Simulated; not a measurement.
**CH8OSi2: vertical spin-state energies in Python**

A script is to give vertical spin-state energies; the system is CH8OSi2. SMILES: CO[SiH2][SiH3].

Program: the Python package of the program. Level of theory: r2SCAN0/6-31G*. These are calculated values, not measurements.

**1. Starting point**

Bond lengths: C1–O2 1.364 Å, O2–Si3 1.684 Å, Si3–Si4 2.343 Å, C1–H5 1.074 Å, C1–H6 1.150 Å, C1–H7 1.115 Å, Si3–H8 1.417 Å, Si3–H9 1.450 Å, Si4–H10 1.507 Å, Si4–H11 1.539 Å, Si4–H12 1.434 Å. Angles (14 of 19 angles, heavy atoms first): C1–O2–Si3 118.7°, O2–Si3–Si4 109.0°, O2–C1–H5 112.6°, O2–C1–H6 112.6°, O2–C1–H7 114.1°, O2–Si3–H8 108.2°, O2–Si3–H9 106.2°, Si4–Si3–H8 113.7°, Si4–Si3–H9 109.9°, Si3–Si4–H10 107.9°, Si3–Si4–H11 109.0°, Si3–Si4–H12 114.1°, H5–C1–H6 104.7°, H5–C1–H7 105.8°.

No structure file is read: the coordinates are typed or built in the script.

**2. Script**

The input, ch8osi2.py:

```python
"""Gap between spin states of CH8OSi2 at one geometry."""

import dft

GEOMETRY = """
C    -0.05720    2.20550    0.48650
O     0.28470    0.89130    0.61170
Si   -0.35810   -0.21980   -0.47780
Si    0.54150   -2.33660   -0.02940
H     0.39280    2.82300    1.24160
H    -1.18800    2.38080    0.60310
H     0.23230    2.66040   -0.48990
H    -1.77060   -0.16890   -0.38160
H     0.05180    0.22180   -1.79660
H    -0.09360   -3.32120   -0.97720
H     0.07010   -2.79650    1.36160
H     1.97110   -2.39500   -0.11800
"""


def main() -> None:
    system = dft.Crystal.molecule()
    for line in GEOMETRY.strip().splitlines():
        symbol, *xyz = line.split()
        system = system.atom(symbol, [float(v) for v in xyz])

    calculation = system.calculation().basis(gaussian="6-31G*").functional("R2SCAN0")
    found = {}
    for unpaired in [0, 2]:
        summary = calculation.spin("collinear", total=unpaired).run(threads=1, backend="cpu").report
        s = unpaired / 2
        found[unpaired] = summary["free_energy_ev"]
        print(f"2S+1 = {unpaired + 1}: E = {found[unpaired]:.5f} eV, <S^2> = {abs(summary['mean_field']['state']['spin_squared']):.3f} (pure state {s * (s + 1):.2f})")
    lowest = min(found, key=found.get)
    for unpaired, e in found.items():
        print(f"multiplicity {unpaired + 1}: {23.060548 * (e - found[lowest]):.1f} kcal/mol above the lowest")


if __name__ == "__main__":
    main()
```

**3. The input behind the calls**

The package turns the script's settings into the engine's input (first run):

```yaml
crystal:
  periodic: [false, false, false]
  atoms:
    - { symbol: C, position_ang: [-0.0572, 2.2055, 0.4865] }
    - { symbol: O, position_ang: [0.2847, 0.8913, 0.6117] }
    - { symbol: Si, position_ang: [-0.3581, -0.2198, -0.4778] }
    - { symbol: Si, position_ang: [0.5415, -2.3366, -0.0294] }
    - { symbol: H, position_ang: [0.3928, 2.823, 1.2416] }
    - { symbol: H, position_ang: [-1.188, 2.3808, 0.6031] }
    - { symbol: H, position_ang: [0.2323, 2.6604, -0.4899] }
    - { symbol: H, position_ang: [-1.7706, -0.1689, -0.3816] }
    - { symbol: H, position_ang: [0.0518, 0.2218, -1.7966] }
    - { symbol: H, position_ang: [-0.0936, -3.3212, -0.9772] }
    - { symbol: H, position_ang: [0.0701, -2.7965, 1.3616] }
    - { symbol: H, position_ang: [1.9711, -2.395, -0.118] }
basis:
  gaussian:
    orbitals: "6-31G*"
hamiltonian:
  xc: r2scan0
magnetization:
  spin_polarized: true
  initial_magnetization: 0.0
```

**4. Running it**

Started as:

```sh
> python ch8osi2.py
```

Standard output:

```text
2S+1 = 1: E = -18964.88481 eV, <S^2> = 0.000 (pure state 0.00)
2S+1 = 3: E = -18958.72416 eV, <S^2> = 2.005 (pure state 2.00)
multiplicity 1: 0.0 kcal/mol above the lowest
multiplicity 3: 142.1 kcal/mol above the lowest
```

Wall time 22 s (1 thread of Intel Xeon 6975P-C (Granite Rapids), shared host); peak memory 0.35 GiB.

**5. What changed from run to run**

The engine's inputs for the other runs:

Run 2, against run 1:

```diff
@@ -23 +23 @@
-  initial_magnetization: 0.0
+  initial_magnetization: 2.0
```

Lines on the test bed's own set-up are left out of the output.

**6. The engine's runs**

From the records of these 2 runs:

| run | 2S+1 | energy from run 1 (eV) | <S²> | SCF cycles | CPU time (s) |
| --- | --- | --- | --- | --- | --- |
| 1 | 1 | 0.0000 | 0.00 | 16 | 5.9 |
| 2 | 3 | 6.1606 | 2.01 | 69 | 16 |

**7. Outcome**

| quantity | value |
| --- | --- |
| runs compared | 2 |
| lowest | run 1 (2S+1 = 1) |
| next above it by | 6.161 eV |

In order: multiplicity 1 (+0.00 eV) and multiplicity 3 (+6.16 eV), all at the one geometry. The geometry is a force-field or estimated start, not a minimum of this method, and the basis set is short of its limit. All parts are taken at fixed geometry, without zero-point energy.
